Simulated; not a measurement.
# Zr2N: one candidate of a structure search

Where does this trial cell of Zr2N go when cell and atoms are let free?

Method: DFT PBE, scalar-relativistic, plane waves, PAW.

### 1 The starting structure

It takes space group P4_2/mmc (No. 131, tetragonal). The conventional cell has a = 3.932 Å, b = 3.932 Å, c = 6.367 Å, α = 90.00°, β = 90.00°, γ = 90.00°. Zr (site symmetry 2mm) is surrounded by 1 Zr at 1.98 Å and 2 N at 2.20 Å. N (site symmetry mmm) has 4 Zr at 2.20 Å as nearest neighbours.

Coordinates:

```
Zr N
1.0
     3.93195    0.00000    0.00000
     0.00000    3.93195    0.00000
     0.00000    0.00000    6.36656
Zr N
4 2
Direct
  0.00000 0.50000 0.84469
  0.50000 0.00000 0.34469
  0.00000 0.50000 0.15531
  0.50000 0.00000 0.65531
  0.50000 0.50000 0.00000
  0.50000 0.50000 0.50000
```

A structure generator made this guess: random cell by space group and Wyckoff sites (P4_2/mmc, No. 131). Its size is a rough estimate.

### 2 A first look at the guess

File input.yaml:

```yaml
crystal:
  lattice:
    - [3.93194536, 0.0, 0.0]
    - [0.0, 3.93194536, 0.0]
    - [0.0, 0.0, 6.36656282]
  atoms:
    - { symbol: Zr, position: [0.0, 0.5, 0.84468824] }
    - { symbol: Zr, position: [0.5, 0.0, 0.34468824] }
    - { symbol: Zr, position: [0.0, 0.5, 0.15531176] }
    - { symbol: Zr, position: [0.5, 0.0, 0.65531176] }
    - { symbol: "N", position: [0.5, 0.5, 0.0] }
    - { symbol: "N", position: [0.5, 0.5, 0.5] }
basis:
  ecutwfc: 420
kpoints:
  mp_grid: { grid: [4, 4, 4] }
hamiltonian:
  xc: pbe
scf:
  occupations: { method: gaussian, width: 0.1 }
  lower_state_search: "off"
output:
  forces: true
  stress: true
  eigenvalues: true
```

Run with:

```console
> dft run input.yaml --threads 1 --pin off --max-ram 2560MiB --backend cpu --events-out ev --progress --plain --runs-dir out
```

Output, cut to the lines that bear on the results:

```text
[...]
SCF converged after 8 iterations
Free energy (F): -17495.671851 eV
[...]
E sigma→0 (E₀):  -17495.657458 eV
Entropy (-TS):   -0.028785 eV (-4.798 meV/atom)
Fermi energy:    14.739990 eV
[...]
--- Forces (eV/Å), atoms counted from 1 ---
  atom   1  Zr     0.00000000     0.00000000   -12.37427607
  atom   2  Zr     0.00000000     0.00000000   -12.37427607
  atom   3  Zr     0.00000000     0.00000000    12.37427607
  atom   4  Zr     0.00000000     0.00000000    12.37427607
  atom   5  N      0.00000000     0.00000000     0.00000000
  atom   6  N      0.00000000     0.00000000     0.00000000
[...]
--- Stress (GPa, compression-positive) ---
        3.870642       0.000000       0.000000
        0.000000       3.870642       0.000000
        0.000000       0.000000      83.514026
  P = ⅓ Tr σ = 30.4184 GPa (304.184 kbar)
--- Band table (eV; the first three rows and the last of 18) ---
[...]
```

Run time: 1.6 s. Hardware: 1 thread of AMD EPYC 9R45 (Zen 5), shared host; peak memory 0.39 GiB.

The probe gives pressure 30.4 GPa, largest force 12.37 eV/Å, gap on this mesh none (metal). A cheap, loose relaxation comes first.

### 3 Rough relaxation on the coarse mesh

Edit input.yaml of step 2 so:

```diff
@@ -25 +25,6 @@
   eigenvalues: true
+relax:
+  adjacent_minimum: "off"
+  f_tol: 0.04
+  max_steps: 70
+  cell: { stress_tol: 0.4 }
```

Run with:

```console
> dft run input.yaml --threads 1 --pin off --max-ram 2560MiB --backend cpu --events-out ev --progress --plain --runs-dir out
```

Output:

```text
Warning: RAYON_NUM_THREADS=1 ignored (pool sized by the plan → 1); use --threads N
Engine: dft, x86_64-unknown-linux-gnu
Pseudopotentials: kind: paw
Pseudopotential: Zr, paw, valence charge 12, recommended cutoff 420 eV (normal), Zr.paw
Pseudopotential: N, paw, valence charge 5, recommended cutoff 420 eV (normal), N.paw
Functional definition: PBE
  parameter kappa = 0.804
  parameter beta = 0.06672455060314922
  exchange = pbe_x(kappa = kappa, mu = beta*pi^2/3)
  correlation = pbe_c(beta = beta)
Crystal: 6 atoms, lattice volume = 98.428 Å³
Basis set: ecut = 420 eV, 1941 PW (Γ), exchange–correlation on 54×54×90 points (8 copies of the dense FFT grid, shifted against one another)
Bands: 35, of which v1, the nominal top of the filled ones, is band 29 counted from 1 (28 counted from 0)
Symmetry: 16 space group operations
Space group: P42/mmc (ITA 131), of the structure as read, at distance tolerance 4.6e-5 Å
k-points: 18 of 64
Non-local potential: Zr, projectors of the file, l = 0: 3, l = 1: 2, l = 2: 2, l = 3: 2
Non-local potential: N, projectors of the file, l = 0: 2, l = 1: 2, l = 2: 1
PAW form: soft (Blöchl's): semilocal exchange-correlation on the pseudo side does not see the compensation charge
PAW one-centre angular grid: Zr, 590 points (default); XC on 64 Gauss nodes
PAW one-centre angular grid: N, 110 points (default); XC on 64 Gauss nodes
Initial density: superposition of atomic densities (neutral atoms: chi_scale 0, normalization atom), corrected by the library's trained network
Initial wavefunctions: pseudopotential atomic-orbital guess
Functional: x = pbe(κ = 0.804, μ = 0.2195149727645171), c = pbe(β = 0.06672455060314922)
SCF iter   1: F=—  HF=-17495.890090 eV  |F-HF|=—  |Δ(HF+E_count)|=         —  Δρ=2.87e-2  dr2=8.05e-1  ethr=1.77e-3  ⟨swp⟩=5.2  Hψ=2278  notcnv=0
preconditioner: auto → Kerker (q_TF=auto, 2.498 Å⁻¹)  [metal: Δε(μ)=0.013 eV  Ē_g=6.041 eV  σ=0.100 eV  W_gap=0.07  n_scr=28 (ndim 8)  ℏωp=19.1 eV  f_vac=0.000  D(μ)=6.09/eV (n_scr^D=58)]
SCF iter   2: F=—  HF=-17495.734015 eV  |F-HF|=—  |Δ(HF+E_count)|=   1.56e-1  Δρ=1.56e-2  dr2=2.45e-1  ethr=1.39e-3  ⟨swp⟩=2.0  Hψ=846  notcnv=0  defer=11
SCF iter   3: F=—  HF=-17495.672868 eV  |F-HF|=—  |Δ(HF+E_count)|=   6.11e-2  Δρ=2.49e-3  dr2=8.53e-3  ethr=4.23e-4  ⟨swp⟩=2.0  Hψ=985  notcnv=0  defer=13
SCF iter   4: F=—  HF=-17495.671901 eV  |F-HF|=—  |Δ(HF+E_count)|=   9.67e-4  Δρ=8.57e-4  dr2=1.11e-3  ethr=1.47e-5  ⟨swp⟩=2.2  Hψ=834  notcnv=0  defer=13
SCF iter   5: F=—  HF=-17495.671788 eV  |F-HF|=—  |Δ(HF+E_count)|=   1.13e-4  Δρ=2.65e-4  dr2=1.01e-4  ethr=1.91e-6  ⟨swp⟩=2.1  Hψ=817  notcnv=0  defer=13
SCF iter   6: F=—  HF=-17495.671805 eV  |F-HF|=—  |Δ(HF+E_count)|=   1.72e-5  Δρ=6.51e-5  dr2=4.53e-6  ethr=1.75e-7  ⟨swp⟩=2.1  Hψ=775  notcnv=0  defer=13
SCF iter   7: F=—  HF=-17495.671851 eV  |F-HF|=—  |Δ(HF+E_count)|=   4.59e-5  Δρ=1.27e-5  dr2=1.35e-7  ethr=7.82e-9  ⟨swp⟩=2.1  Hψ=823  notcnv=0  defer=13
SCF iter   8: F=-17495.671851 eV  HF=-17495.671851 eV  |F-HF|=3.64e-11  |Δ(HF+E_count)|=   1.10e-7  Δρ=2.22e-6  dr2=5.48e-9  ethr=1.72e-10  ⟨swp⟩=8.1  Hψ=2228  notcnv=0
SCF 1 converged in 8 iterations: F = -17495.671851 eV  dr2 = 5.48e-9
relax step   1: F+E_penalty+E_count = -17495.67185082 eV  Δ(F+E_penalty+E_count) = +0.000e0 eV  max|allowed force component| = 1.237e1 eV/Å  Δτ_max = 0.0000 Å  P = +30.418 GPa  Ω = 98.428 Å³  (8 SCF iters, dr2 threshold 1.00e-7 eV, accepted)
Crystal: 6 atoms, lattice volume = 101.226 Å³
Basis set: ecut = 420 eV, 1983 PW (Γ), exchange–correlation on 54×54×90 points (8 copies of the dense FFT grid, shifted against one another)
Initial density: handed on by an earlier stage of this run
Initial wavefunctions: those handed on with the density
SCF iter   1: F=—  HF=-17502.852499 eV  |F-HF|=—  |Δ(HF+E_count)|=         —  Δρ=5.72e-2  dr2=4.78e0  ethr=3.10e-3  ⟨swp⟩=7.6  Hψ=2830  notcnv=0
preconditioner: auto → Kerker (q_TF=auto, 2.486 Å⁻¹)  [metal: Δε(μ)=0.077 eV  Ē_g=5.803 eV  σ=0.100 eV  W_gap=0.40  n_scr=36 (ndim 8)  ℏωp=18.8 eV  f_vac=0.000  D(μ)=4.43/eV (n_scr^D=36)]
SCF iter   2: F=—  HF=-17501.825791 eV  |F-HF|=—  |Δ(HF+E_count)|=    1.03e0  Δρ=3.08e-2  dr2=1.38e0  ethr=3.10e-3  ⟨swp⟩=2.5  Hψ=1095  notcnv=0  defer=15
SCF iter   3: F=—  HF=-17501.440973 eV  |F-HF|=—  |Δ(HF+E_count)|=   3.85e-1  Δρ=5.56e-3  dr2=3.64e-2  ethr=2.38e-3  ⟨swp⟩=2.1  Hψ=978  notcnv=0  defer=15
SCF iter   4: F=—  HF=-17501.434581 eV  |F-HF|=—  |Δ(HF+E_count)|=   6.39e-3  Δρ=1.48e-3  dr2=2.41e-3  ethr=6.27e-5  ⟨swp⟩=2.7  Hψ=1068  notcnv=0  defer=12
SCF iter   5: F=—  HF=-17501.434570 eV  |F-HF|=—  |Δ(HF+E_count)|=   1.16e-5  Δρ=5.18e-4  dr2=3.16e-4  ethr=4.16e-6  ⟨swp⟩=2.0  Hψ=766  notcnv=0  defer=12
SCF iter   6: F=—  HF=-17501.434588 eV  |F-HF|=—  |Δ(HF+E_count)|=   1.85e-5  Δρ=1.52e-4  dr2=2.85e-5  ethr=5.45e-7  ⟨swp⟩=2.1  Hψ=816  notcnv=0  defer=11
SCF iter   7: F=—  HF=-17501.434597 eV  |F-HF|=—  |Δ(HF+E_count)|=   8.96e-6  Δρ=4.03e-5  dr2=2.00e-6  ethr=4.92e-8  ⟨swp⟩=2.0  Hψ=804  notcnv=0  defer=11
SCF iter   8: F=-17501.434598 eV  HF=-17501.434598 eV  |F-HF|=1.54e-8  |Δ(HF+E_count)|=   6.78e-7  Δρ=1.02e-5  dr2=1.13e-7  ethr=1.03e-9  ⟨swp⟩=8.1  Hψ=2533  notcnv=0
the search or the solves at the SCF's close seem to have found levels that the self-consistency loop had missed (the run counts 2). By its estimate they hold under 1e-12 electrons; where the run keeps them, the occupations were computed again with them
SCF 2 converged in 8 iterations: F = -17501.434598 eV  dr2 = 1.13e-7
relax step   2: F+E_penalty+E_count = -17501.43459800 eV  Δ(F+E_penalty+E_count) = -5.763e0 eV  max|allowed force component| = 3.857e0 eV/Å  Δτ_max = 0.1769 Å  P = +4.311 GPa  Ω = 101.226 Å³  energy of the carried Pulay correction = -4.251e-3 eV  (8 SCF iters, dr2 threshold 6.00e-7 eV, accepted)
Crystal: 6 atoms, lattice volume = 93.538 Å³
Basis set: ecut = 420 eV, 1821 PW (Γ), exchange–correlation on 54×54×90 points (8 copies of the dense FFT grid, shifted against one another)
iter 1 solved again at ethr=1.46e-3 eV; its pass at ethr=3.10e-3 eV (dr2=8.48e-1 eV) is discarded
SCF iter   1: F=—  HF=-17503.695562 eV  |F-HF|=—  |Δ(HF+E_count)|=         —  Δρ=2.88e-2  dr2=8.48e-1  ethr=1.46e-3  ⟨swp⟩=1.1  Hψ=3353  notcnv=0
preconditioner: auto → Kerker (q_TF=auto, 2.519 Å⁻¹)  [metal: Δε(μ)=0.091 eV  Ē_g=6.255 eV  σ=0.100 eV  W_gap=0.42  n_scr=28 (ndim 8)  ℏωp=19.6 eV  f_vac=0.000  D(μ)=4.88/eV (n_scr^D=46)]
SCF iter   2: F=—  HF=-17503.528717 eV  |F-HF|=—  |Δ(HF+E_count)|=   1.67e-1  Δρ=1.61e-2  dr2=2.78e-1  ethr=1.46e-3  ⟨swp⟩=2.0  Hψ=719  notcnv=0
SCF iter   3: F=—  HF=-17503.453622 eV  |F-HF|=—  |Δ(HF+E_count)|=   7.51e-2  Δρ=3.64e-3  dr2=1.33e-2  ethr=4.80e-4  ⟨swp⟩=3.0  Hψ=1211  notcnv=0
SCF iter   4: F=—  HF=-17503.451282 eV  |F-HF|=—  |Δ(HF+E_count)|=   2.34e-3  Δρ=1.43e-3  dr2=1.86e-3  ethr=2.29e-5  ⟨swp⟩=2.0  Hψ=895  notcnv=0  defer=1
SCF iter   5: F=—  HF=-17503.450995 eV  |F-HF|=—  |Δ(HF+E_count)|=   2.86e-4  Δρ=3.10e-4  dr2=1.51e-4  ethr=3.21e-6  ⟨swp⟩=2.2  Hψ=852  notcnv=0  defer=1
SCF iter   6: F=—  HF=-17503.450922 eV  |F-HF|=—  |Δ(HF+E_count)|=   7.35e-5  Δρ=7.52e-5  dr2=8.71e-6  ethr=2.61e-7  ⟨swp⟩=2.5  Hψ=935  notcnv=0  defer=1
SCF iter   7: F=-17503.450920 eV  HF=-17503.450920 eV  |F-HF|=4.95e-8  |Δ(HF+E_count)|=   1.23e-6  Δρ=1.56e-5  dr2=2.97e-7  ethr=1.03e-9  ⟨swp⟩=6.7  Hψ=2892  notcnv=0
SCF 3 converged in 7 iterations: F = -17503.450920 eV  dr2 = 2.97e-7
relax step   3: F+E_penalty+E_count = -17503.45092032 eV  Δ(F+E_penalty+E_count) = -2.016e0 eV  max|allowed force component| = 3.071e0 eV/Å  Δτ_max = 0.1618 Å  P = +7.121 GPa  Ω = 93.538 Å³  energy of the carried Pulay correction = +7.727e-3 eV  (7 SCF iters, dr2 threshold 6.00e-7 eV, accepted)
[... 12 lines left out ...]
relax step   4: F+E_penalty+E_count = -17505.09569766 eV  Δ(F+E_penalty+E_count) = -1.645e0 eV  max|allowed force component| = 1.564e0 eV/Å  Δτ_max = 0.1633 Å  P = +7.053 GPa  Ω = 90.040 Å³  energy of the carried Pulay correction = +1.350e-2 eV  (7 SCF iters, dr2 threshold 6.00e-7 eV, accepted)
[... 11 lines left out ...]
relax step   5: F+E_penalty+E_count = -17505.57843032 eV  Δ(F+E_penalty+E_count) = -4.827e-1 eV  max|allowed force component| = 1.109e-1 eV/Å  Δτ_max = 0.1066 Å  P = +2.464 GPa  Ω = 91.036 Å³  energy of the carried Pulay correction = +1.183e-2 eV  (6 SCF iters, dr2 threshold 6.00e-7 eV, accepted)
[... 10 lines left out ...]
relax step   6: F+E_penalty+E_count = -17505.62461166 eV  Δ(F+E_penalty+E_count) = -4.618e-2 eV  max|allowed force component| = 4.839e-3 eV/Å  Δτ_max = 0.0059 Å  P = +1.267 GPa  Ω = 91.864 Å³  energy of the carried Pulay correction = +1.046e-2 eV  (6 SCF iters, dr2 threshold 6.00e-7 eV, accepted)
[... 9 lines left out ...]
relax step   7: F+E_penalty+E_count = -17505.62874221 eV  Δ(F+E_penalty+E_count) = -4.131e-3 eV  max|allowed force component| = 3.985e-3 eV/Å  Δτ_max = 0.0000 Å  P = +0.009 GPa  Ω = 92.714 Å³  energy of the carried Pulay correction = +9.068e-3 eV  (5 SCF iters, dr2 threshold 6.00e-7 eV, accepted)
[... 10 lines left out ...]
relax step   8: F+E_penalty+E_count = -17505.62445395 eV  Δ(F+E_penalty+E_count) = +4.288e-3 eV  max|allowed force component| = 3.986e-3 eV/Å  Δτ_max = 0.0000 Å  P = -0.098 GPa  Ω = 92.714 Å³  stress off target by 4.57e-1 GPa  SCF on the basis re-selected at this cell (its energy is not comparable with the rows above)  (5 SCF iters)
[... 9 lines left out ...]
relax step   9: F+E_penalty+E_count = -17505.62480322 eV  Δ(F+E_penalty+E_count) = -3.493e-4 eV  max|allowed force component| = 3.053e-4 eV/Å  Δτ_max = 0.0002 Å  P = -0.014 GPa  Ω = 92.640 Å³  energy of the carried Pulay correction = +1.181e-4 eV  (4 SCF iters, dr2 threshold 5.22e-7 eV, accepted)
iter 1 solved again at ethr=6.10e-9 eV; its pass at ethr=3.10e-3 eV (dr2=3.54e-6 eV) is discarded
SCF iter   1: F=—  HF=-17505.624618 eV  |F-HF|=—  |Δ(HF+E_count)|=         —  Δρ=2.63e-5  dr2=4.65e-7  ethr=6.10e-9  ⟨swp⟩=3.6  Hψ=4373  notcnv=0
preconditioner: auto → Kerker (q_TF=auto, 2.523 Å⁻¹)  [metal: Δε(μ)=0.015 eV  Ē_g=6.380 eV  σ=0.100 eV  W_gap=0.08  n_scr=28 (ndim 8)  ℏωp=19.7 eV  f_vac=0.000  D(μ)=6.11/eV (n_scr^D=58)]
SCF iter   2: F=—  HF=-17505.624699 eV  |F-HF|=—  |Δ(HF+E_count)|=   8.08e-5  Δρ=1.68e-5  dr2=2.27e-7  ethr=8.01e-10  ⟨swp⟩=1.0  Hψ=630  notcnv=0
SCF iter   3: F=-17505.624699 eV  HF=-17505.624699 eV  |F-HF|=6.04e-10  |Δ(HF+E_count)|=   1.22e-8  Δρ=2.34e-6  dr2=3.83e-9  ethr=6.62e-12  ⟨swp⟩=5.4  Hψ=2888  notcnv=0
SCF 10 converged in 3 iterations: F = -17505.624699 eV  dr2 = 3.83e-9
relax step  10: F+E_penalty+E_count = -17505.62469854 eV  Δ(F+E_penalty+E_count) = +1.047e-4 eV  max|allowed force component| = 2.718e-4 eV/Å  Δτ_max = 0.0000 Å  P = -0.015 GPa  Ω = 92.640 Å³  stress off target by 2.67e-2 GPa  SCF on the basis re-selected at this cell (its energy is not comparable with the rows above)  (3 SCF iters)
basis re-selected at this cell: Δ(F+E_penalty+E_count) = +1.047e-4 eV, ΔP = -0.000 GPa vs the last step (what re-selecting the basis moved, of the pressure what is left beyond the Pulay correction that the steps carried, after the strain that the cell walked since its last selection, with what the two solves' SCF thresholds leave and, on support functions, any second-order correction that the steps lacked; it is no measure of the basis error at this ecutwfc). This SCF's stress stands 2.67e-2 GPa from its target on what of the cell is left free (relax.cell.stress_tol is 4.00e-1 GPa) and its largest allowed force component is 2.72e-4 eV/Å (relax.f_tol is 4.00e-2 eV/Å): within both
SCF converged after 3 iterations
Free energy (F): -17505.624699 eV
Harris-Foulkes:  -17505.624699 eV  (|F-HF|=6.04e-10)
Internal energy: -17505.594171 eV  (E = F + TS)
E sigma→0 (E₀):  -17505.609435 eV
Entropy (-TS):   -0.030527 eV (-5.088 meV/atom)
Fermi energy:    16.099548 eV
--- Per-component energies (eV) ---
  E_band       = -231.990244
  E_kinetic    = 1603.566640
  E_local      = -2619.431923  (includes V_loc(G=0)·N_el)
  E_nonlocal   = 414.200732
  E_hartree    = 826.212193
  E_xc         = -771.185853
  E_vxc        = -922.769773  (∫ρ·V_xc dr)
  E_paw        = -12071.006284  (= ΣΔE_a)
  E_vpaw       = -359.981708  (= ΣTr[D̂ρ^β])
  E_aug_tail   = 0.000289  (compensation charges beyond the density's cutoff)
  E_ewald      = -4887.949965
  E_smearing   = -0.030527  (= −TS)
  E_closure    = 0.000000  (closes the sum)
  Σ components = -17505.624699   (vs F -17505.624699, Δ=0.00e0)
--- Forces (eV/Å), atoms counted from 1 ---
  atom   1  Zr    -0.00000000     0.00000000    -0.00027179
  atom   2  Zr     0.00000000     0.00000000    -0.00027179
  atom   3  Zr     0.00000000     0.00000000     0.00027179
  atom   4  Zr     0.00000000     0.00000000     0.00027179
  atom   5  N     -0.00000000    -0.00000000     0.00000000
  atom   6  N     -0.00000000    -0.00000000     0.00000000
  max |Σ_I F_I| component: 2.65e-23 eV/Å
--- Stress (GPa, compression-positive) ---
       -0.026673       0.000000       0.000000
        0.000000      -0.026673       0.000000
        0.000000       0.000000       0.009620
  P = ⅓ Tr σ = -0.0146 GPa (-0.146 kbar)
--- Band table (eV; the first three rows and the last of 18) ---
  k-point 0: bands = ["-32.9907", "-32.8523", "-32.5697", "-32.4465", "-11.7883", "-11.5869", "-11.5869", "-11.4058", "-11.4058", "-11.2142", "-10.5334", "-10.1995", "-10.1983", "-10.1983", "-10.0868", "-10.0868", "0.7457", "2.3718", "9.0173", "10.3104", "10.3104", "11.4436", "12.9568", "12.9568", "13.5364", "13.5525", "13.5900", "14.3544", "14.4180", "15.3355", "17.1249", "17.1249", "18.0353", "18.2015", "18.2015"]
  k-point 1: bands = ["-32.9708", "-32.8729", "-32.5519", "-32.4648", "-11.6189", "-11.5609", "-11.5609", "-11.4329", "-11.4329", "-11.0737", "-10.7337", "-10.3570", "-10.1822", "-10.1822", "-10.1033", "-10.1033", "0.9546", "2.0856", "9.5915", "10.6090", "10.6090", "11.6910", "12.4285", "12.4285", "12.7749", "13.1886", "13.6975", "14.2806", "14.6907", "16.0580", "17.4053", "17.4053", "17.5629", "18.4342", "18.4342"]
  k-point 2: bands = ["-32.9221", "-32.9221", "-32.5086", "-32.5086", "-11.4974", "-11.4974", "-11.4974", "-11.4974", "-11.1916", "-11.1916", "-10.7238", "-10.7238", "-10.1430", "-10.1430", "-10.1430", "-10.1430", "1.4847", "1.4847", "10.9944", "10.9944", "11.4180", "11.4180", "11.4180", "11.4180", "12.4679", "12.4679", "13.9744", "13.9744", "16.0404", "16.0404", "18.0833", "18.0833", "18.0970", "18.0970", "18.0971"]
  k-point 17: bands = ["-32.7105", "-32.7105", "-32.7105", "-32.7105", "-11.8949", "-11.8949", "-11.6741", "-11.6741", "-10.9310", "-10.9310", "-10.9310", "-10.9310", "-10.0228", "-10.0228", "-9.9511", "-9.9511", "1.7368", "1.7368", "11.3838", "11.3838", "11.3838", "11.3838", "12.1586", "12.1586", "13.5436", "13.5436", "15.3890", "15.3890", "15.3891", "15.3891", "18.0255", "18.0255", "18.0256", "18.0256", "19.7744"]
--- Relaxed structure (8 steps of the walk, 8 accepted, 2 SCFs on fresh bases) ---
  F+E_penalty+E_count = -17505.62469854 eV   max|allowed force component| = 2.718e-4 eV/Å   (the final SCF, on the basis selected at the relaxed cell)
  cell:  # Å, volume = 92.6395 Å³
    - [3.9707379136525147, 1.2915915544247174e-33, 0.0]
    - [1.2915915544247174e-33, 3.9707379136525147, 0.0]
    - [0.0, 0.0, 5.875622703121048]
  atoms:
    - { symbol: Zr, position: [6.071678117699e-35, 0.5, 0.7500023296952918] }
    - { symbol: Zr, position: [0.5, -8.801382145404011e-36, 0.25000232969529196] }
    - { symbol: Zr, position: [5.76554308655451e-35, 0.5, 0.24999767030470796] }
    - { symbol: Zr, position: [0.5, 4.2093566782367075e-36, 0.7499976703047081] }
    - { symbol: N, position: [0.5, 0.5, 2.179792801889679e-18] }
    - { symbol: N, position: [0.5, 0.5, 0.5] }
```

It took 16 s on 1 thread of AMD EPYC 9R45 (Zen 5), shared host; peak memory 0.42 GiB.

Step by step:

```csv
step,E - E(step 1) (eV/cell),largest force component (eV/Å),pressure (GPa),volume (Å³)
1,0.0000,12.3743,30.42,98.43
2,-5.7627,3.8569,4.31,101.23
3,-7.7791,3.0707,7.12,93.54
4,-9.4238,1.5636,7.05,90.04
5,-9.9066,0.1109,2.46,91.04
6,-9.9528,0.0048,1.27,91.86
7,-9.9569,0.0040,0.01,92.71
8,-9.9526,0.0040,-0.10,92.71
9,-9.9530,0.0003,-0.01,92.64
10,-9.9528,0.0003,-0.01,92.64
```

Step 1 is the start. Steps 8, 10 each repeat the geometry before them on a plane-wave basis chosen anew, so the energy can jump there without any move.

|  | before | after | change |
| --- | --- | --- | --- |
| a (Å) | 3.932 | 3.971 | +1.0 % |
| b (Å) | 3.932 | 3.971 | +1.0 % |
| c (Å) | 6.367 | 5.876 | -7.7 % |
| volume (Å³/atom) | 16.40 | 15.44 | -5.9 % |
| shortest distance (Å) | 1.978 | 2.470 | +24.9 % |
| space group (0.01 Å) | P4_2/mmc | P4/mmm | changed |

### 4 Spin check on a coarse mesh

File input.yaml:

```yaml
crystal:
  lattice:
    - [3.9707379137, 0.0, 0.0]
    - [0.0, 3.9707379137, 0.0]
    - [0.0, 0.0, 2.9378113516]
  atoms:
    - { symbol: Zr, position: [0.0, 0.5, 0.5], spin: 1.0 }
    - { symbol: Zr, position: [0.5, 0.0, 0.5], spin: 1.0 }
    - { symbol: "N", position: [0.5, 0.5, 0.0] }
basis:
  ecutwfc: 420
kpoints:
  mp_grid: { grid: [4, 4, 6] }
hamiltonian:
  xc: pbe
scf:
  occupations: { method: gaussian, width: 0.1 }
  lower_state_search: "off"
output:
  forces: true
  stress: true
  eigenvalues: true
  populations: true
magnetization:
  spin_polarized: true
```

Run with:

```console
> dft run input.yaml --threads 1 --pin off --max-ram 2560MiB --backend cpu --events-out ev --progress --plain --runs-dir out
```

Output, cut to the lines that bear on the results:

```text
[...]
SCF converged after 16 iterations
Magnetization: -0.0000 μB (14.5000 up, 14.5000 down)
Absolute magnetization: 0.0000 μB (∫|ρ↑−ρ↓|, with the PAW one-centre terms)
Spin contamination: 0.0000 ħ² per cell (⟨S²⟩ above its minimum at these occupations)
Per-site moments (μB) at R_I (Å): [(-8.426217859722745e-7, 1.0187475495040919), (-8.42621785697156e-7, 1.0187475495040919), (-2.1242527352232375e-6, 1.0187475495040919)]
Free energy (F): -8752.826416 eV
[...]
E sigma→0 (E₀):  -8752.819167 eV
Entropy (-TS):   -0.014497 eV (-4.832 meV/atom)
Fermi energy:    16.052197 eV
[...]
--- Forces (eV/Å), atoms counted from 1 ---
  atom   1  Zr     0.00000000    -0.00000000     0.00000000
  atom   2  Zr     0.00000000    -0.00000000     0.00000000
  atom   3  N      0.00000000    -0.00000000     0.00000000
[...]
--- Stress (GPa, compression-positive) ---
        0.215387       0.000000       0.000000
        0.000000       0.215387       0.000000
        0.000000       0.000000      -0.520272
  P = ⅓ Tr σ = -0.0298 GPa (-0.298 kbar)
--- Band table (eV; the first three rows and the last of 48) ---
  k-point 0 ↑: bands = ["-32.9840", "-32.5621", "-11.5938", "-11.5938", "-10.5009", "-10.2054", "-10.2054", "-10.1660", "0.7671", "11.4176", "12.9782", "12.9782", "13.5540", "13.5740", "14.3769", "15.3752", "18.2136", "18.2136", "18.6447", "21.2677"]
[...]
--- Löwdin populations: 3 sites ---
  site symbol       q [e]    m [muB]
     0     Zr     11.5961    -0.0000
     1     Zr     11.5961    -0.0000
     2      N      5.6993    -0.0000
  spilling = 0.003740 (of n_electrons = 29.000000)
```

It took 2.3 s on 1 thread of AMD EPYC 9R45 (Zen 5), shared host; peak memory 0.35 GiB.

Per atom:

```csv
atom,Löwdin electrons
Zr1,11.60
Zr2,11.60
N3,5.70
```

The same cell is solved with trial moments on Zr. The largest site moment that stays is 0.00 μB and the cell's total 0.00 μB. The workflow keeps spin only above 0.25 μB on a site, so the next run goes without spin.

(Part 1 of 2 ends here.)
